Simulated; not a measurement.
# AlIr: from a guess to a relaxed structure, part 2 of 3

Aim: relax a trial structure of AlIr and see where it ends.

DFT PBE, scalar-relativistic, plane waves, PAW. Earlier steps stand in the parts before.

**3. Coarse relaxation**

Input file input.yaml:

```yaml
crystal:
  lattice:
    - [0.0, 2.2942913, 2.2942913]
    - [2.2942913, 0.0, 2.2942913]
    - [2.2942913, 2.2942913, 0.0]
  atoms:
    - { symbol: Al, position: [0.5, 0.5, 0.5] }
    - { symbol: Ir, position: [0.0, 0.0, 0.0] }
basis:
  ecutwfc: 420
kpoints:
  mp_grid: { grid: [6, 6, 6] }
hamiltonian:
  xc: pbe
scf:
  occupations: { method: gaussian, width: 0.1 }
  lower_state_search: "off"
output:
  forces: true
  stress: true
  eigenvalues: true
relax:
  adjacent_minimum: "off"
  f_tol: 0.04
  max_steps: 70
  cell: { stress_tol: 0.4 }
```

Run with:

```bash
$ dft run input.yaml --threads 1 --pin off --max-ram 2560MiB --backend cpu --events-out ev --progress --plain --runs-dir out
```

The program printed:

```text
Warning: RAYON_NUM_THREADS=1 ignored (pool sized by the plan → 1); use --threads N
Engine: dft, x86_64-unknown-linux-gnu
[... 4 set-up lines as earlier in the session ...]
  parameter kappa = 0.804
  parameter beta = 0.06672455060314922
  exchange = pbe_x(kappa = kappa, mu = beta*pi^2/3)
  correlation = pbe_c(beta = beta)
Crystal: 2 atoms, lattice volume = 24.153 Å³
Basis set: ecut = 420 eV, 459 PW (Γ), exchange–correlation on 48×48×48 points (8 copies of the dense FFT grid, shifted against one another)
Bands: 14, of which v1, the nominal top of the filled ones, is band 10 counted from 1 (9 counted from 0)
[... 2 set-up lines as earlier in the session ...]
k-points: 16 of 216
Non-local potential: Al, projectors of the file, l = 0: 2, l = 1: 2, l = 2: 1
Non-local potential: Ir, projectors of the file, l = 0: 3, l = 1: 2, l = 2: 2, l = 3: 1
PAW form: soft (Blöchl's): semilocal exchange-correlation on the pseudo side does not see the compensation charge
PAW one-centre angular grid: Al, 110 points (default); XC on 64 Gauss nodes
PAW one-centre angular grid: Ir, 590 points (default); XC on 64 Gauss nodes
Initial density: superposition of atomic densities (neutral atoms: chi_scale 0, normalization atom), corrected by the library's trained network
Initial wavefunctions: pseudopotential atomic-orbital guess
Functional: x = pbe(κ = 0.804, μ = 0.2195149727645171), c = pbe(β = 0.06672455060314922)
SCF iter   1: F=—  HF=-12471.233940 eV  |F-HF|=—  |Δ(HF+E_count)|=         —  Δρ=5.80e-3  dr2=9.45e-3  ethr=1.77e-3  ⟨swp⟩=4.8  Hψ=1116  notcnv=0
preconditioner: auto → none  [insulator: Δε(μ)=0.629 eV  Ē_g=10.500 eV  σ=0.100 eV  W_gap=1.00  n_scr=8 (ndim 8)  ℏωp=26.2 eV  f_vac=0.000  D(μ)=0.00/eV (n_scr^D=0)  ε∞_Penn≈7.2]
SCF iter   2: F=—  HF=-12471.232282 eV  |F-HF|=—  |Δ(HF+E_count)|=   1.66e-3  Δρ=2.12e-3  dr2=8.43e-4  ethr=4.72e-5  ⟨swp⟩=1.4  Hψ=368  notcnv=0
SCF iter   3: F=—  HF=-12471.231737 eV  |F-HF|=—  |Δ(HF+E_count)|=   5.45e-4  Δρ=4.15e-4  dr2=2.22e-5  ethr=4.22e-6  ⟨swp⟩=2.2  Hψ=289  notcnv=0
SCF iter   4: F=—  HF=-12471.231732 eV  |F-HF|=—  |Δ(HF+E_count)|=   5.23e-6  Δρ=4.00e-5  dr2=1.10e-7  ethr=1.11e-7  ⟨swp⟩=2.0  Hψ=310  notcnv=0
iter 5 did not close the SCF: its close was put off for the readings that it lacked (scf_convergence_deferred on its scf_iter line)
SCF iter   5: F=-12471.231732 eV  HF=-12471.231732 eV  |F-HF|=5.82e-11  |Δ(HF+E_count)|=   1.29e-7  Δρ=2.46e-6  dr2=7.52e-10  ethr=5.48e-10  ⟨swp⟩=2.2  Hψ=365  notcnv=0
SCF iter   6: F=-12471.231732 eV  HF=-12471.231732 eV  |F-HF|=9.09e-12  |Δ(HF+E_count)|=  4.75e-10  Δρ=5.95e-7  dr2=3.56e-11  ethr=3.76e-12  ⟨swp⟩=1.2  Hψ=622  notcnv=0
SCF 1 converged in 6 iterations: F = -12471.231732 eV  dr2 = 3.56e-11
relax step   1: F+E_penalty+E_count = -12471.23173197 eV  Δ(F+E_penalty+E_count) = +0.000e0 eV  max|allowed force component| = 7.560e-31 eV/Å  Δτ_max = 0.0000 Å  P = +83.377 GPa  Ω = 24.153 Å³  (6 SCF iters, dr2 threshold 1.00e-7 eV, accepted)
Crystal: 2 atoms, lattice volume = 27.861 Å³
Basis set: ecut = 420 eV, 537 PW (Γ), exchange–correlation on 48×48×48 points (8 copies of the dense FFT grid, shifted against one another)
Initial density: handed on by an earlier stage of this run
Initial wavefunctions: those handed on with the density
iter 1 solved again at ethr=4.06e-5 eV; its pass at ethr=3.10e-3 eV (dr2=8.11e-3 eV) is discarded
SCF iter   1: F=—  HF=-12472.491567 eV  |F-HF|=—  |Δ(HF+E_count)|=         —  Δρ=5.91e-3  dr2=8.31e-3  ethr=4.06e-5  ⟨swp⟩=1.0  Hψ=1391  notcnv=0
preconditioner: auto → none  [insulator: Δε(μ)=0.537 eV  Ē_g=9.213 eV  σ=0.100 eV  W_gap=1.00  n_scr=8 (ndim 8)  ℏωp=24.4 eV  f_vac=0.000  D(μ)=0.00/eV (n_scr^D=0)  ε∞_Penn≈8.0]
SCF iter   2: F=—  HF=-12472.485949 eV  |F-HF|=—  |Δ(HF+E_count)|=   5.62e-3  Δρ=2.94e-3  dr2=1.91e-3  ethr=4.06e-5  ⟨swp⟩=1.0  Hψ=224  notcnv=0
SCF iter   3: F=—  HF=-12472.484286 eV  |F-HF|=—  |Δ(HF+E_count)|=   1.66e-3  Δρ=1.86e-4  dr2=6.26e-6  ethr=9.56e-6  ⟨swp⟩=2.3  Hψ=293  notcnv=0
SCF iter   4: F=—  HF=-12472.484309 eV  |F-HF|=—  |Δ(HF+E_count)|=   2.31e-5  Δρ=5.68e-5  dr2=4.71e-7  ethr=3.13e-8  ⟨swp⟩=2.5  Hψ=379  notcnv=0
iter 5 did not close the SCF: its close was put off for the readings that it lacked (scf_convergence_deferred on its scf_iter line)
SCF iter   5: F=-12472.484309 eV  HF=-12472.484309 eV  |F-HF|=1.06e-9  |Δ(HF+E_count)|=   3.15e-8  Δρ=5.20e-6  dr2=4.20e-9  ethr=2.36e-9  ⟨swp⟩=2.4  Hψ=303  notcnv=0
SCF iter   6: F=-12472.484309 eV  HF=-12472.484309 eV  |F-HF|=3.64e-12  |Δ(HF+E_count)|=  3.35e-10  Δρ=5.39e-7  dr2=3.34e-11  ethr=2.10e-11  ⟨swp⟩=1.6  Hψ=689  notcnv=0
SCF 2 converged in 6 iterations: F = -12472.484309 eV  dr2 = 3.34e-11
relax step   2: F+E_penalty+E_count = -12472.48430908 eV  Δ(F+E_penalty+E_count) = -1.253e0 eV  max|allowed force component| = 4.437e-31 eV/Å  Δτ_max = 0.0000 Å  P = +30.739 GPa  Ω = 27.861 Å³  energy of the carried Pulay correction = -2.010e-3 eV  (6 SCF iters, dr2 threshold 2.00e-7 eV, accepted)
Crystal: 2 atoms, lattice volume = 30.596 Å³
Basis set: ecut = 420 eV, 609 PW (Γ), exchange–correlation on 48×48×48 points (8 copies of the dense FFT grid, shifted against one another)
iter 1 solved again at ethr=8.63e-6 eV; its pass at ethr=3.10e-3 eV (dr2=1.73e-3 eV) is discarded
SCF iter   1: F=—  HF=-12472.804950 eV  |F-HF|=—  |Δ(HF+E_count)|=         —  Δρ=3.09e-3  dr2=1.78e-3  ethr=8.63e-6  ⟨swp⟩=1.3  Hψ=1423  notcnv=0
preconditioner: auto → none  [insulator: Δε(μ)=0.462 eV  Ē_g=8.464 eV  σ=0.100 eV  W_gap=1.00  n_scr=14 (ndim 8)  ℏωp=23.3 eV  f_vac=0.000  D(μ)=0.01/eV (n_scr^D=0)  ε∞_Penn≈8.5]
SCF iter   2: F=—  HF=-12472.803430 eV  |F-HF|=—  |Δ(HF+E_count)|=   1.52e-3  Δρ=1.55e-3  dr2=4.81e-4  ethr=8.63e-6  ⟨swp⟩=1.0  Hψ=224  notcnv=0
SCF iter   3: F=—  HF=-12472.802971 eV  |F-HF|=—  |Δ(HF+E_count)|=   4.59e-4  Δρ=6.33e-5  dr2=8.44e-7  ethr=2.41e-6  ⟨swp⟩=2.1  Hψ=276  notcnv=0
SCF iter   4: F=—  HF=-12472.802982 eV  |F-HF|=—  |Δ(HF+E_count)|=   1.10e-5  Δρ=1.72e-5  dr2=2.58e-8  ethr=4.22e-9  ⟨swp⟩=2.0  Hψ=324  notcnv=0
iter 5 did not close the SCF: its close was put off for the readings that it lacked (scf_convergence_deferred on its scf_iter line)
SCF iter   5: F=-12472.802982 eV  HF=-12472.802982 eV  |F-HF|=3.71e-10  |Δ(HF+E_count)|=   1.16e-8  Δρ=2.73e-6  dr2=1.29e-9  ethr=1.29e-10  ⟨swp⟩=2.2  Hψ=375  notcnv=0
SCF iter   6: F=-12472.802982 eV  HF=-12472.802982 eV  |F-HF|=7.28e-12  |Δ(HF+E_count)|=  1.09e-10  Δρ=1.85e-7  dr2=4.19e-12  ethr=6.46e-12  ⟨swp⟩=1.0  Hψ=609  notcnv=0
SCF 3 converged in 6 iterations: F = -12472.802982 eV  dr2 = 4.19e-12
relax step   3: F+E_penalty+E_count = -12472.80298196 eV  Δ(F+E_penalty+E_count) = -3.187e-1 eV  max|allowed force component| = 5.588e-31 eV/Å  Δτ_max = 0.0000 Å  P = +8.377 GPa  Ω = 30.596 Å³  energy of the carried Pulay correction = -3.320e-3 eV  (6 SCF iters, dr2 threshold 2.00e-7 eV, accepted)
Crystal: 2 atoms, lattice volume = 31.763 Å³
iter 1 solved again at ethr=1.32e-6 eV; its pass at ethr=3.10e-3 eV (dr2=2.63e-4 eV) is discarded
SCF iter   1: F=—  HF=-12472.837460 eV  |F-HF|=—  |Δ(HF+E_count)|=         —  Δρ=1.17e-3  dr2=2.15e-4  ethr=1.32e-6  ⟨swp⟩=2.0  Hψ=1509  notcnv=0
preconditioner: auto → none  [insulator: Δε(μ)=0.432 eV  Ē_g=8.177 eV  σ=0.100 eV  W_gap=1.00  n_scr=14 (ndim 8)  ℏωp=22.8 eV  f_vac=0.000  D(μ)=0.03/eV (n_scr^D=0)  ε∞_Penn≈8.8]
SCF iter   2: F=—  HF=-12472.837267 eV  |F-HF|=—  |Δ(HF+E_count)|=   1.93e-4  Δρ=5.82e-4  dr2=5.83e-5  ethr=1.07e-6  ⟨swp⟩=1.1  Hψ=225  notcnv=0
SCF iter   3: F=—  HF=-12472.837216 eV  |F-HF|=—  |Δ(HF+E_count)|=   5.14e-5  Δρ=3.92e-5  dr2=4.37e-7  ethr=2.92e-7  ⟨swp⟩=1.9  Hψ=266  notcnv=0
iter 4 did not close the SCF: its close was put off for the readings that it lacked (scf_convergence_deferred on its scf_iter line)
SCF iter   4: F=-12472.837216 eV  HF=-12472.837216 eV  |F-HF|=7.99e-10  |Δ(HF+E_count)|=   9.80e-8  Δρ=6.65e-6  dr2=6.56e-9  ethr=2.18e-9  ⟨swp⟩=2.7  Hψ=362  notcnv=0
iter 5 did not close the SCF: its close was put off for the readings that it lacked (scf_convergence_deferred on its scf_iter line)
SCF iter   5: F=-12472.837216 eV  HF=-12472.837216 eV  |F-HF|=4.55e-11  |Δ(HF+E_count)|=   1.44e-9  Δρ=9.62e-7  dr2=1.15e-10  ethr=3.28e-11  ⟨swp⟩=2.2  Hψ=288  notcnv=0
SCF iter   6: F=-12472.837216 eV  HF=-12472.837216 eV  |F-HF|=9.09e-12  |Δ(HF+E_count)|=  6.55e-11  Δρ=1.08e-7  dr2=3.12e-12  ethr=1.00e-12  ⟨swp⟩=1.0  Hψ=525  notcnv=0
SCF 4 converged in 6 iterations: F = -12472.837216 eV  dr2 = 3.12e-12
relax step   4: F+E_penalty+E_count = -12472.83721557 eV  Δ(F+E_penalty+E_count) = -3.423e-2 eV  max|allowed force component| = 7.067e-31 eV/Å  Δτ_max = 0.0000 Å  P = +1.365 GPa  Ω = 31.763 Å³  energy of the carried Pulay correction = -3.840e-3 eV  (6 SCF iters, dr2 threshold 2.00e-7 eV, accepted)
Crystal: 2 atoms, lattice volume = 32.017 Å³
iter 1 solved again at ethr=5.37e-8 eV; its pass at ethr=3.10e-3 eV (dr2=1.07e-5 eV) is discarded
SCF iter   1: F=—  HF=-12472.838178 eV  |F-HF|=—  |Δ(HF+E_count)|=         —  Δρ=2.49e-4  dr2=9.06e-6  ethr=5.37e-8  ⟨swp⟩=2.1  Hψ=1328  notcnv=0
preconditioner: auto → none  [insulator: Δε(μ)=0.425 eV  Ē_g=8.117 eV  σ=0.100 eV  W_gap=1.00  n_scr=14 (ndim 8)  ℏωp=22.7 eV  f_vac=0.000  D(μ)=0.03/eV (n_scr^D=0)  ε∞_Penn≈8.8]
SCF iter   2: F=—  HF=-12472.838175 eV  |F-HF|=—  |Δ(HF+E_count)|=   2.96e-6  Δρ=1.23e-4  dr2=2.41e-6  ethr=4.53e-8  ⟨swp⟩=1.1  Hψ=225  notcnv=0
iter 3 did not close the SCF: its close was put off for the readings that it lacked (scf_convergence_deferred on its scf_iter line)
SCF iter   3: F=-12472.838172 eV  HF=-12472.838172 eV  |F-HF|=1.03e-8  |Δ(HF+E_count)|=   2.34e-6  Δρ=7.71e-6  dr2=1.48e-8  ethr=1.20e-8  ⟨swp⟩=1.9  Hψ=266  notcnv=0
iter 4 did not close the SCF: its close was put off for the readings that it lacked (scf_convergence_deferred on its scf_iter line)
SCF iter   4: F=-12472.838172 eV  HF=-12472.838172 eV  |F-HF|=2.58e-10  |Δ(HF+E_count)|=   3.62e-9  Δρ=1.39e-6  dr2=5.09e-10  ethr=7.41e-11  ⟨swp⟩=2.5  Hψ=373  notcnv=0
iter 5 did not close the SCF: its close was put off for the readings that it lacked (scf_convergence_deferred on its scf_iter line)
SCF iter   5: F=-12472.838172 eV  HF=-12472.838172 eV  |F-HF|=0.00e0  |Δ(HF+E_count)|=  1.64e-11  Δρ=1.85e-7  dr2=4.16e-12  ethr=2.54e-12  ⟨swp⟩=2.2  Hψ=288  notcnv=0
SCF iter   6: F=-12472.838172 eV  HF=-12472.838172 eV  |F-HF|=7.28e-12  |Δ(HF+E_count)|=  1.09e-11  Δρ=2.35e-8  dr2=9.31e-14  ethr=1.00e-12  ⟨swp⟩=1.0  Hψ=512  notcnv=0
SCF 5 converged in 6 iterations: F = -12472.838172 eV  dr2 = 9.31e-14
relax step   5: F+E_penalty+E_count = -12472.83817222 eV  Δ(F+E_penalty+E_count) = -9.567e-4 eV  max|allowed force component| = 6.081e-31 eV/Å  Δτ_max = 0.0000 Å  P = -0.012 GPa  Ω = 32.017 Å³  energy of the carried Pulay correction = -3.951e-3 eV  (6 SCF iters, dr2 threshold 2.00e-7 eV, accepted)
Initial wavefunctions: pseudopotential atomic-orbital guess (no wavefunctions were taken with the density)
iter 1 solved again at ethr=3.32e-7 eV; its pass at ethr=3.10e-3 eV (dr2=6.65e-5 eV) is discarded
SCF iter   1: F=—  HF=-12472.854121 eV  |F-HF|=—  |Δ(HF+E_count)|=         —  Δρ=1.42e-3  dr2=6.12e-5  ethr=3.32e-7  ⟨swp⟩=2.9  Hψ=1653  notcnv=0
preconditioner: auto → none  [insulator: Δε(μ)=0.425 eV  Ē_g=8.115 eV  σ=0.100 eV  W_gap=1.00  n_scr=14 (ndim 8)  ℏωp=22.7 eV  f_vac=0.000  D(μ)=0.03/eV (n_scr^D=0)  ε∞_Penn≈8.8]
SCF iter   2: F=—  HF=-12472.854770 eV  |F-HF|=—  |Δ(HF+E_count)|=   6.50e-4  Δρ=6.87e-4  dr2=1.16e-5  ethr=3.06e-7  ⟨swp⟩=2.0  Hψ=384  notcnv=0
SCF iter   3: F=—  HF=-12472.854983 eV  |F-HF|=—  |Δ(HF+E_count)|=   2.13e-4  Δρ=1.12e-4  dr2=2.86e-7  ethr=5.80e-8  ⟨swp⟩=2.7  Hψ=377  notcnv=0
SCF iter   4: F=—  HF=-12472.854989 eV  |F-HF|=—  |Δ(HF+E_count)|=   5.35e-6  Δρ=1.45e-5  dr2=1.99e-8  ethr=1.43e-9  ⟨swp⟩=2.1  Hψ=325  notcnv=0
iter 5 did not close the SCF: its close was put off for the readings that it lacked (scf_convergence_deferred on its scf_iter line)
SCF iter   5: F=-12472.854989 eV  HF=-12472.854989 eV  |F-HF|=5.28e-11  |Δ(HF+E_count)|=   8.25e-8  Δρ=3.34e-7  dr2=6.44e-12  ethr=9.95e-11  ⟨swp⟩=2.2  Hψ=316  notcnv=0
SCF iter   6: F=-12472.854989 eV  HF=-12472.854989 eV  |F-HF|=1.82e-12  |Δ(HF+E_count)|=  4.37e-11  Δρ=3.05e-8  dr2=1.38e-13  ethr=1.00e-12  ⟨swp⟩=2.0  Hψ=635  notcnv=0
SCF 6 converged in 6 iterations: F = -12472.854989 eV  dr2 = 1.38e-13
relax step   6: F+E_penalty+E_count = -12472.85498862 eV  Δ(F+E_penalty+E_count) = -1.682e-2 eV  max|allowed force component| = 5.259e-31 eV/Å  Δτ_max = 0.0000 Å  P = +0.983 GPa  Ω = 32.017 Å³  stress off target by 9.83e-1 GPa  SCF on the basis re-selected at this cell (its energy is not comparable with the rows above)  (6 SCF iters)
basis re-selected at this cell: Δ(F+E_penalty+E_count) = -1.682e-2 eV, ΔP = +0.995 GPa vs the last step (what re-selecting the basis moved, of the pressure what is left beyond the Pulay correction that the steps carried, after the strain that the cell walked since its last selection, with what the two solves' SCF thresholds leave and, on support functions, any second-order correction that the steps lacked; it is no measure of the basis error at this ecutwfc). This SCF's stress stands 9.83e-1 GPa from its target on what of the cell is left free (relax.cell.stress_tol is 4.00e-1 GPa) and its largest allowed force component is 5.26e-31 eV/Å (relax.f_tol is 4.00e-2 eV/Å): not within both, so this SCF does not close the relaxation
Crystal: 2 atoms, lattice volume = 32.200 Å³
iter 1 solved again at ethr=2.41e-8 eV; its pass at ethr=3.10e-3 eV (dr2=4.81e-6 eV) is discarded
SCF iter   1: F=—  HF=-12472.855535 eV  |F-HF|=—  |Δ(HF+E_count)|=         —  Δρ=1.62e-4  dr2=4.73e-6  ethr=2.41e-8  ⟨swp⟩=3.5  Hψ=1463  notcnv=0
preconditioner: auto → none  [insulator: Δε(μ)=0.420 eV  Ē_g=8.073 eV  σ=0.100 eV  W_gap=1.00  n_scr=14 (ndim 8)  ℏωp=22.7 eV  f_vac=0.000  D(μ)=0.03/eV (n_scr^D=0)  ε∞_Penn≈8.9]
SCF iter   2: F=—  HF=-12472.855534 eV  |F-HF|=—  |Δ(HF+E_count)|=   1.29e-6  Δρ=7.55e-5  dr2=1.17e-6  ethr=2.36e-8  ⟨swp⟩=1.7  Hψ=267  notcnv=0
iter 3 did not close the SCF: its close was put off for the readings that it lacked (scf_convergence_deferred on its scf_iter line)
SCF iter   3: F=-12472.855533 eV  HF=-12472.855533 eV  |F-HF|=1.87e-8  |Δ(HF+E_count)|=   1.30e-6  Δρ=9.21e-6  dr2=2.44e-8  ethr=5.84e-9  ⟨swp⟩=2.0  Hψ=273  notcnv=0
iter 4 did not close the SCF: its close was put off for the readings that it lacked (scf_convergence_deferred on its scf_iter line)
SCF iter   4: F=-12472.855533 eV  HF=-12472.855533 eV  |F-HF|=1.64e-11  |Δ(HF+E_count)|=   5.74e-9  Δρ=1.24e-6  dr2=2.09e-10  ethr=1.22e-10  ⟨swp⟩=2.8  Hψ=366  notcnv=0
iter 5 did not close the SCF: its close was put off for the readings that it lacked (scf_convergence_deferred on its scf_iter line)
SCF iter   5: F=-12472.855533 eV  HF=-12472.855533 eV  |F-HF|=1.82e-12  |Δ(HF+E_count)|=  3.46e-11  Δρ=1.13e-7  dr2=4.10e-12  ethr=1.05e-12  ⟨swp⟩=2.1  Hψ=286  notcnv=0
SCF iter   6: F=-12472.855533 eV  HF=-12472.855533 eV  |F-HF|=1.82e-12  |Δ(HF+E_count)|=  1.82e-12  Δρ=2.28e-8  dr2=1.81e-13  ethr=1.00e-12  ⟨swp⟩=1.0  Hψ=512  notcnv=0
SCF 7 converged in 6 iterations: F = -12472.855533 eV  dr2 = 1.81e-13
relax step   7: F+E_penalty+E_count = -12472.85553279 eV  Δ(F+E_penalty+E_count) = -5.442e-4 eV  max|allowed force component| = 2.630e-30 eV/Å  Δτ_max = 0.0000 Å  P = +0.092 GPa  Ω = 32.200 Å³  energy of the carried Pulay correction = -6.772e-5 eV  (6 SCF iters, dr2 threshold 2.00e-7 eV, accepted)
iter 1 solved again at ethr=2.99e-8 eV; its pass at ethr=3.10e-3 eV (dr2=5.97e-6 eV) is discarded
SCF iter   1: F=—  HF=-12472.855568 eV  |F-HF|=—  |Δ(HF+E_count)|=         —  Δρ=7.34e-6  dr2=5.04e-9  ethr=2.99e-8  ⟨swp⟩=3.0  Hψ=1709  notcnv=0
preconditioner: auto → none  [insulator: Δε(μ)=0.420 eV  Ē_g=8.072 eV  σ=0.100 eV  W_gap=1.00  n_scr=14 (ndim 8)  ℏωp=22.7 eV  f_vac=0.000  D(μ)=0.03/eV (n_scr^D=0)  ε∞_Penn≈8.9]
SCF iter   2: F=—  HF=-12472.855573 eV  |F-HF|=—  |Δ(HF+E_count)|=   5.12e-6  Δρ=3.69e-6  dr2=1.25e-9  ethr=2.52e-11  ⟨swp⟩=2.0  Hψ=385  notcnv=0
iter 3 did not close the SCF: its close was put off for the readings that it lacked (scf_convergence_deferred on its scf_iter line)
SCF iter   3: F=-12472.855573 eV  HF=-12472.855573 eV  |F-HF|=9.09e-11  |Δ(HF+E_count)|=  3.26e-10  Δρ=1.58e-6  dr2=1.78e-10  ethr=6.27e-12  ⟨swp⟩=1.1  Hψ=235  notcnv=0
iter 4 did not close the SCF: its close was put off for the readings that it lacked (scf_convergence_deferred on its scf_iter line)
SCF iter   4: F=-12472.855573 eV  HF=-12472.855573 eV  |F-HF|=1.09e-11  |Δ(HF+E_count)|=  1.38e-10  Δρ=7.82e-8  dr2=1.15e-12  ethr=1.00e-12  ⟨swp⟩=2.1  Hψ=365  notcnv=0
iter 5 did not close the SCF: its close was put off for the readings that it lacked (scf_convergence_deferred on its scf_iter line)
SCF iter   5: F=-12472.855573 eV  HF=-12472.855573 eV  |F-HF|=1.82e-12  |Δ(HF+E_count)|=  3.64e-12  Δρ=2.10e-8  dr2=1.37e-13  ethr=1.00e-12  ⟨swp⟩=1.0  Hψ=224  notcnv=0
iter 6 did not close the SCF: its close was put off for the readings that it lacked (scf_convergence_deferred on its scf_iter line)
SCF iter   6: F=-12472.855573 eV  HF=-12472.855573 eV  |F-HF|=0.00e0  |Δ(HF+E_count)|=    0.00e0  Δρ=3.52e-9  dr2=5.42e-15  ethr=1.00e-12  ⟨swp⟩=1.0  Hψ=224  notcnv=0
SCF iter   7: F=-12472.855573 eV  HF=-12472.855573 eV  |F-HF|=1.82e-12  |Δ(HF+E_count)|=    0.00e0  Δρ=9.07e-10  dr2=3.90e-16  ethr=1.00e-12  ⟨swp⟩=1.0  Hψ=512  notcnv=0
SCF 8 converged in 7 iterations: F = -12472.855573 eV  dr2 = 3.90e-16
relax step   8: F+E_penalty+E_count = -12472.85557290 eV  Δ(F+E_penalty+E_count) = -4.011e-5 eV  max|allowed force component| = 1.315e-30 eV/Å  Δτ_max = 0.0000 Å  P = +0.090 GPa  Ω = 32.200 Å³  stress off target by 8.97e-2 GPa  SCF on the basis re-selected at this cell (its energy is not comparable with the rows above)  (7 SCF iters)
basis re-selected at this cell: Δ(F+E_penalty+E_count) = -4.011e-5 eV, ΔP = -0.002 GPa vs the last step (what re-selecting the basis moved, of the pressure what is left beyond the Pulay correction that the steps carried, after the strain that the cell walked since its last selection, with what the two solves' SCF thresholds leave and, on support functions, any second-order correction that the steps lacked; it is no measure of the basis error at this ecutwfc). This SCF's stress stands 8.97e-2 GPa from its target on what of the cell is left free (relax.cell.stress_tol is 4.00e-1 GPa) and its largest allowed force component is 1.31e-30 eV/Å (relax.f_tol is 4.00e-2 eV/Å): within both
SCF converged after 7 iterations
Free energy (F): -12472.855573 eV
Harris-Foulkes:  -12472.855573 eV  (|F-HF|=1.82e-12)
Internal energy: -12472.855399 eV  (E = F + TS)
E sigma→0 (E₀):  -12472.855486 eV
Entropy (-TS):   -0.000174 eV (-0.087 meV/atom)
Fermi energy:    14.154160 eV
--- Per-component energies (eV) ---
  E_band       = -223.007232
  E_kinetic    = 650.279841
  E_local      = -1812.584153  (includes V_loc(G=0)·N_el)
  E_nonlocal   = 85.430312
  E_hartree    = 710.182433
  E_xc         = -307.835206
  E_vxc        = -329.096609  (∫ρ·V_xc dr)
  E_paw        = -9692.005289  (= ΣΔE_a)
  E_vpaw       = -237.401549  (= ΣTr[D̂ρ^β])
  E_aug_tail   = 0.000060  (compensation charges beyond the density's cutoff)
  E_ewald      = -2106.323397
  E_smearing   = -0.000174  (= −TS)
  E_closure    = 0.000000  (closes the sum)
  Σ components = -12472.855573   (vs F -12472.855573, Δ=0.00e0)
--- Forces (eV/Å), atoms counted from 1 ---
  atom   1  Al     0.00000000    -0.00000000     0.00000000
  atom   2  Ir    -0.00000000     0.00000000     0.00000000
  max |Σ_I F_I| component: 1.18e-30 eV/Å
--- Stress (GPa, compression-positive) ---
        0.089726      -0.000000       0.000000
       -0.000000       0.089726       0.000000
        0.000000       0.000000       0.089726
  P = ⅓ Tr σ = 0.0897 GPa (0.897 kbar)
--- Band table (eV; the first three rows and the last of 16) ---
  k-point 0: bands = ["-76.8508", "-33.8134", "-33.8134", "-33.8134", "4.4440", "11.7472", "11.7472", "11.7472", "11.9984", "11.9984", "20.3004", "20.3004", "20.3004", "24.1739"]
  k-point 1: bands = ["-76.8506", "-33.8229", "-33.8151", "-33.8151", "5.0114", "11.4251", "11.6324", "11.6324", "12.1449", "12.1449", "18.6577", "20.9797", "20.9797", "23.8349"]
  k-point 2: bands = ["-76.8501", "-33.8416", "-33.8183", "-33.8183", "6.5844", "10.5922", "11.1364", "11.1364", "12.9197", "12.9197", "15.8199", "21.8604", "21.8604", "22.0556"]
  k-point 15: bands = ["-76.8497", "-33.8432", "-33.8331", "-33.8287", "8.3813", "10.5292", "11.0327", "11.5476", "13.8444", "13.9193", "14.7394", "15.8839", "17.0767", "24.2511"]
--- Relaxed structure (6 steps of the walk, 6 accepted, 2 SCFs on fresh bases) ---
  F+E_penalty+E_count = -12472.85557290 eV   max|allowed force component| = 1.315e-30 eV/Å   (the final SCF, on the basis selected at the relaxed cell)
  cell:  # Å, volume = 32.2004 Å³
    - [-1.0493281776239558e-33, 2.52509135527782, 2.52509135527782]
    - [2.52509135527782, -6.291590236810641e-34, 2.52509135527782]
    - [2.52509135527782, 2.52509135527782, -5.734283916707887e-34]
  atoms:
    - { symbol: Al, position: [0.49999999999999994, 0.49999999999999994, 0.49999999999999994] }
    - { symbol: Ir, position: [6.558159240950369e-36, -5.02792208472886e-36, -1.4209345022058395e-35] }
```

It took 19 s on 1 thread of Intel Xeon at 2.50GHz (Skylake/Cascade Lake), shared host; peak memory 0.3 GiB.

Step by step:

| step | energy from step 1 (eV/cell) | largest force component (eV/Å) | pressure (GPa) | volume (Å³) |
| --- | --- | --- | --- | --- |
| 1 | 0.0000 | 0.0000 | 83.38 | 24.15 |
| 2 | -1.2526 | 0.0000 | 30.74 | 27.86 |
| 3 | -1.5712 | 0.0000 | 8.38 | 30.60 |
| 4 | -1.6055 | 0.0000 | 1.36 | 31.76 |
| 5 | -1.6064 | 0.0000 | -0.01 | 32.02 |
| 6 | -1.6233 | 0.0000 | 0.98 | 32.02 |
| 7 | -1.6238 | 0.0000 | 0.09 | 32.20 |
| 8 | -1.6238 | 0.0000 | 0.09 | 32.20 |

Step 1 is the start. Steps 6, 8 each repeat the geometry before them on a plane-wave basis chosen anew, so the energy can jump there without any move.

Lengths and angles in the start's conventional setting:

|  | before | after | change |
| --- | --- | --- | --- |
| a (Å) | 4.589 | 5.050 | +10.1 % |
| b (Å) | 4.589 | 5.050 | +10.1 % |
| c (Å) | 4.589 | 5.050 | +10.1 % |
| volume (Å³/atom) | 12.08 | 16.10 | +33.3 % |
| shortest distance (Å) | 2.294 | 2.525 | +10.1 % |
| space group (0.01 Å) | Fm-3m | Fm-3m | same |

Forces and stress were held to the start's 48 operations: a distortion of lower symmetry was not tested.

(Continued in part 3 of 3.)
